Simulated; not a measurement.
# LiMg31O32 (Li on Mg in MgO, 64-site cell): the cost of one run

Program: an electronic-structure code. Level of theory: DFT PBE, scalar-relativistic, plane waves, PAW, and further levels as typed in the inputs. These are calculated values, not measurements.

## (1) The starting structure

Symmetry: Pm-3m, No. 221, cubic system. Conventional cell: a = 8.434 Å, b = 8.434 Å, c = 8.434 Å, α = 90.00°, β = 90.00°, γ = 90.00°. Li (site symmetry m-3m) has 6 O at 2.11 Å as nearest neighbours. O (site symmetry 4mm) is surrounded by 5 Mg at 2.11 Å and 1 Li at 2.11 Å. Mg (site symmetry mm2) has 6 O at 2.11 Å as nearest neighbours. Around O (site symmetry 3m) lie 6 Mg at 2.11 Å. Mg (site symmetry 4/mmm) has 6 O at 2.11 Å as nearest neighbours. O (site symmetry mm2) has 6 Mg at 2.11 Å as nearest neighbours. Only part of the 10 independent sites is listed.

The input asks for a charge of -1 e on the cell.

As a file:

```
CELL_PARAMETERS angstrom
8.43400 0.00000 0.00000
0.00000 8.43400 0.00000
0.00000 0.00000 8.43400
ATOMIC_POSITIONS crystal
Li 0.00000 0.00000 0.00000
O 0.25000 0.00000 0.00000
O 0.75000 0.00000 0.00000
O 0.00000 0.00000 0.25000
O 0.00000 0.00000 0.75000
O 0.00000 0.25000 0.00000
O 0.00000 0.75000 0.00000
Mg 0.00000 0.25000 0.25000
Mg 0.00000 0.25000 0.75000
Mg 0.00000 0.75000 0.25000
Mg 0.00000 0.75000 0.75000
Mg 0.25000 0.00000 0.25000
Mg 0.25000 0.00000 0.75000
Mg 0.75000 0.00000 0.25000
Mg 0.75000 0.00000 0.75000
Mg 0.25000 0.25000 0.00000
Mg 0.25000 0.75000 0.00000
Mg 0.75000 0.25000 0.00000
Mg 0.75000 0.75000 0.00000
O 0.25000 0.25000 0.25000
O 0.25000 0.25000 0.75000
O 0.25000 0.75000 0.25000
O 0.25000 0.75000 0.75000
O 0.75000 0.25000 0.25000
O 0.75000 0.25000 0.75000
O 0.75000 0.75000 0.25000
O 0.75000 0.75000 0.75000
Mg 0.00000 0.00000 0.50000
Mg 0.00000 0.50000 0.00000
Mg 0.50000 0.00000 0.00000
O 0.25000 0.00000 0.50000
O 0.25000 0.50000 0.00000
O 0.75000 0.00000 0.50000
O 0.75000 0.50000 0.00000
O 0.00000 0.50000 0.25000
O 0.00000 0.50000 0.75000
O 0.50000 0.00000 0.25000
O 0.50000 0.00000 0.75000
O 0.00000 0.25000 0.50000
O 0.00000 0.75000 0.50000
O 0.50000 0.25000 0.00000
O 0.50000 0.75000 0.00000
Mg 0.50000 0.25000 0.25000
Mg 0.50000 0.25000 0.75000
Mg 0.50000 0.75000 0.25000
Mg 0.50000 0.75000 0.75000
Mg 0.25000 0.50000 0.25000
Mg 0.25000 0.50000 0.75000
Mg 0.75000 0.50000 0.25000
Mg 0.75000 0.50000 0.75000
Mg 0.25000 0.25000 0.50000
Mg 0.25000 0.75000 0.50000
Mg 0.75000 0.25000 0.50000
Mg 0.75000 0.75000 0.50000
Mg 0.00000 0.50000 0.50000
Mg 0.50000 0.00000 0.50000
Mg 0.50000 0.50000 0.00000
O 0.25000 0.50000 0.50000
O 0.75000 0.50000 0.50000
O 0.50000 0.50000 0.25000
O 0.50000 0.50000 0.75000
O 0.50000 0.25000 0.50000
O 0.50000 0.75000 0.50000
Mg 0.50000 0.50000 0.50000
```

## (2) PBE start

The input, input.yaml:

```yaml
crystal:
  lattice:
    - [8.434, 0.0, 0.0]
    - [0.0, 8.434, 0.0]
    - [0.0, 0.0, 8.434]
  atoms:
    - { symbol: Li, position: [0.0, 0.0, 0.0] }
    - { symbol: O, position: [0.25, 0.0, 0.0] }
    - { symbol: O, position: [0.75, 0.0, 0.0] }
    - { symbol: O, position: [0.0, 0.0, 0.25] }
    - { symbol: O, position: [0.0, 0.0, 0.75] }
    - { symbol: O, position: [0.0, 0.25, 0.0] }
    - { symbol: O, position: [0.0, 0.75, 0.0] }
    - { symbol: Mg, position: [0.0, 0.25, 0.25] }
    - { symbol: Mg, position: [0.0, 0.25, 0.75] }
    - { symbol: Mg, position: [0.0, 0.75, 0.25] }
    - { symbol: Mg, position: [0.0, 0.75, 0.75] }
    - { symbol: Mg, position: [0.25, 0.0, 0.25] }
    - { symbol: Mg, position: [0.25, 0.0, 0.75] }
    - { symbol: Mg, position: [0.75, 0.0, 0.25] }
    - { symbol: Mg, position: [0.75, 0.0, 0.75] }
    - { symbol: Mg, position: [0.25, 0.25, 0.0] }
    - { symbol: Mg, position: [0.25, 0.75, 0.0] }
    - { symbol: Mg, position: [0.75, 0.25, 0.0] }
    - { symbol: Mg, position: [0.75, 0.75, 0.0] }
    - { symbol: O, position: [0.25, 0.25, 0.25] }
    - { symbol: O, position: [0.25, 0.25, 0.75] }
    - { symbol: O, position: [0.25, 0.75, 0.25] }
    - { symbol: O, position: [0.25, 0.75, 0.75] }
    - { symbol: O, position: [0.75, 0.25, 0.25] }
    - { symbol: O, position: [0.75, 0.25, 0.75] }
    - { symbol: O, position: [0.75, 0.75, 0.25] }
    - { symbol: O, position: [0.75, 0.75, 0.75] }
    - { symbol: Mg, position: [0.0, 0.0, 0.5] }
    - { symbol: Mg, position: [0.0, 0.5, 0.0] }
    - { symbol: Mg, position: [0.5, 0.0, 0.0] }
    - { symbol: O, position: [0.25, 0.0, 0.5] }
    - { symbol: O, position: [0.25, 0.5, 0.0] }
    - { symbol: O, position: [0.75, 0.0, 0.5] }
    - { symbol: O, position: [0.75, 0.5, 0.0] }
    - { symbol: O, position: [0.0, 0.5, 0.25] }
    - { symbol: O, position: [0.0, 0.5, 0.75] }
    - { symbol: O, position: [0.5, 0.0, 0.25] }
    - { symbol: O, position: [0.5, 0.0, 0.75] }
    - { symbol: O, position: [0.0, 0.25, 0.5] }
    - { symbol: O, position: [0.0, 0.75, 0.5] }
    - { symbol: O, position: [0.5, 0.25, 0.0] }
    - { symbol: O, position: [0.5, 0.75, 0.0] }
    - { symbol: Mg, position: [0.5, 0.25, 0.25] }
    - { symbol: Mg, position: [0.5, 0.25, 0.75] }
    - { symbol: Mg, position: [0.5, 0.75, 0.25] }
    - { symbol: Mg, position: [0.5, 0.75, 0.75] }
    - { symbol: Mg, position: [0.25, 0.5, 0.25] }
    - { symbol: Mg, position: [0.25, 0.5, 0.75] }
    - { symbol: Mg, position: [0.75, 0.5, 0.25] }
    - { symbol: Mg, position: [0.75, 0.5, 0.75] }
    - { symbol: Mg, position: [0.25, 0.25, 0.5] }
    - { symbol: Mg, position: [0.25, 0.75, 0.5] }
    - { symbol: Mg, position: [0.75, 0.25, 0.5] }
    - { symbol: Mg, position: [0.75, 0.75, 0.5] }
    - { symbol: Mg, position: [0.0, 0.5, 0.5] }
    - { symbol: Mg, position: [0.5, 0.0, 0.5] }
    - { symbol: Mg, position: [0.5, 0.5, 0.0] }
    - { symbol: O, position: [0.25, 0.5, 0.5] }
    - { symbol: O, position: [0.75, 0.5, 0.5] }
    - { symbol: O, position: [0.5, 0.5, 0.25] }
    - { symbol: O, position: [0.5, 0.5, 0.75] }
    - { symbol: O, position: [0.5, 0.25, 0.5] }
    - { symbol: O, position: [0.5, 0.75, 0.5] }
    - { symbol: Mg, position: [0.5, 0.5, 0.5] }
total_charge: -1
scf:
  occupations: { method: fixed }
output:
  forces: true
  stress: false
kpoints:
  mp_grid: { grid: [2, 2, 2], shift: [0, 0, 0] }
hamiltonian:
  xc: pbe
relax:
  f_tol: 0.03
  max_steps: 60
```

Launch:

```
$ dft run input.yaml --threads 8 --pin off --max-ram 18432MiB --backend cpu --events-out ev --progress --plain --runs-dir out
```

Q: Estimate wall time and peak memory on 8 threads of Arm Neoverse V1, shared host.

About 22 s, with a peak of 3.1 GiB.
